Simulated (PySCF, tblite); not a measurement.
**C3H12AlNSe: geometry, infrared bands and NMR shifts**

What infrared bands and NMR shifts should C3H12AlNSe (`C[Se][CH2][Al@H-]([CH3])[NH3+]`) show?

Computed with tblite 0.8.0 and PySCF 2.14.0, with density-fitted response routines of our own, on a single molecule in the gas phase. Atoms count from 0, in the outputs and in this text.

### 1 The starting structure

18 atoms, charge 0, multiplicity 1; geometry from: force field or distance geometry start.

Bonds of the start (Å): C0–Se1 1.92, Se1–C2 1.94, C2–Al3 1.99, Al3–C4 2.00, Al3–N5 1.91, C0–H6 1.12, C0–H7 1.11, C0–H8 1.11, C2–H9 1.09, C2–H10 1.13, Al3–H11 1.60, C4–H12 1.11, C4–H13 1.11, C4–H14 1.12, N5–H15 1.07, N5–H16 1.05, N5–H17 1.04.

### 2 Relaxing the molecule with GFN2-xTB

Job settings and geometry (Å):

```
{"job": {"kind": "relax", "xc": "GFN2-xTB", "basis": "xTB"}, "charge": 0, "multiplicity": 1}
C     -3.276700    -0.286200    -0.412100
Se    -1.766500    -0.212500     0.772300
C     -0.299700    -1.206600    -0.023800
Al     1.000700     0.089500    -0.782700
C      2.847800    -0.475700    -0.277500
N      0.635200     1.880000    -0.240700
H     -3.827600    -1.249400    -0.282100
H     -4.014200     0.519600    -0.227700
H     -2.905700    -0.276700    -1.461600
H      0.174000    -1.863400     0.712400
H     -0.744600    -1.785800    -0.881000
H      0.912200     0.039400    -2.375000
H      3.034200    -0.368800     0.807900
H      2.997500    -1.543200    -0.536400
H      3.556800     0.103500    -0.915500
H      0.992600     2.071800     0.748400
H     -0.402100     1.998900    -0.292700
H      1.077200     2.572100    -0.873500
```

Launch:

```
$ OMP_NUM_THREADS=1 python probes_run.py task.json out
```

One launch serves the whole session: the jobs run in the order shown.

**Question.** This job is followed by: GFN2-xTB harmonic vibrations, gas phase; GIAO PBE0/pcSseg-1 NMR shielding, non-relativistic, gas phase. What will the session give for the following? strongest single infrared mode (GFN2-xTB); zero-point energy (GFN2-xTB); ¹³C shifts against TMS (PBE0/pcSseg-1); ¹H shifts against TMS (PBE0/pcSseg-1, means over atoms taken as alike); ⁷⁷Se shifts against Me2Se (PBE0/pcSseg-1); ²⁷Al shifts against AlH4- (PBE0/pcSseg-1); ¹⁵N shifts against NH3 (PBE0/pcSseg-1).

The runs gave:

| quantity | value |
| --- | --- |
| strongest single infrared mode (GFN2-xTB) | 704 cm⁻¹, 742 km/mol |
| zero-point energy (GFN2-xTB) | 86.2 kcal/mol |
| ¹³C shifts against TMS (PBE0/pcSseg-1) | 14.6, 13.5, -13.0 ppm |
| ¹H shifts against TMS (PBE0/pcSseg-1, means over atoms taken as alike) | 4.17, 2.89, 2.09, 1.83, 0.61, -0.55 ppm |
| ⁷⁷Se shifts against Me2Se (PBE0/pcSseg-1) | -41 ppm |
| ²⁷Al shifts against AlH4- (PBE0/pcSseg-1) | 73.1 ppm |
| ¹⁵N shifts against NH3 (PBE0/pcSseg-1) | 31.8 ppm |

In words: The optimisation took 141 steps and gained 0.892 eV; among the close pairs (by a distance rule), Al3–N5 changed most, from 1.906 to 2.059 Å. All 48 modes are real, so the xTB geometry is a minimum. The strongest single mode, at 704 cm⁻¹, is carried by H11, Al3, C4. Unscaled tight-binding wavenumbers are off by several per cent, some by more. Its intensities can rank the bands wrongly. At PBE0/pcSseg-1: The largest span, 796 ppm, is at Se1, where the paramagnetic term is -1201 ppm. Spin-orbit coupling is left out, which matters for shieldings and couplings at and beside the heavy atoms.

Wall-clock, with 18 atoms in the input: PBE0/pcSseg-1 NMR shielding in PySCF, 23 s, on one thread of Intel Xeon 6975P-C. Time covers all that its run computed. The hosts were shared with other jobs.
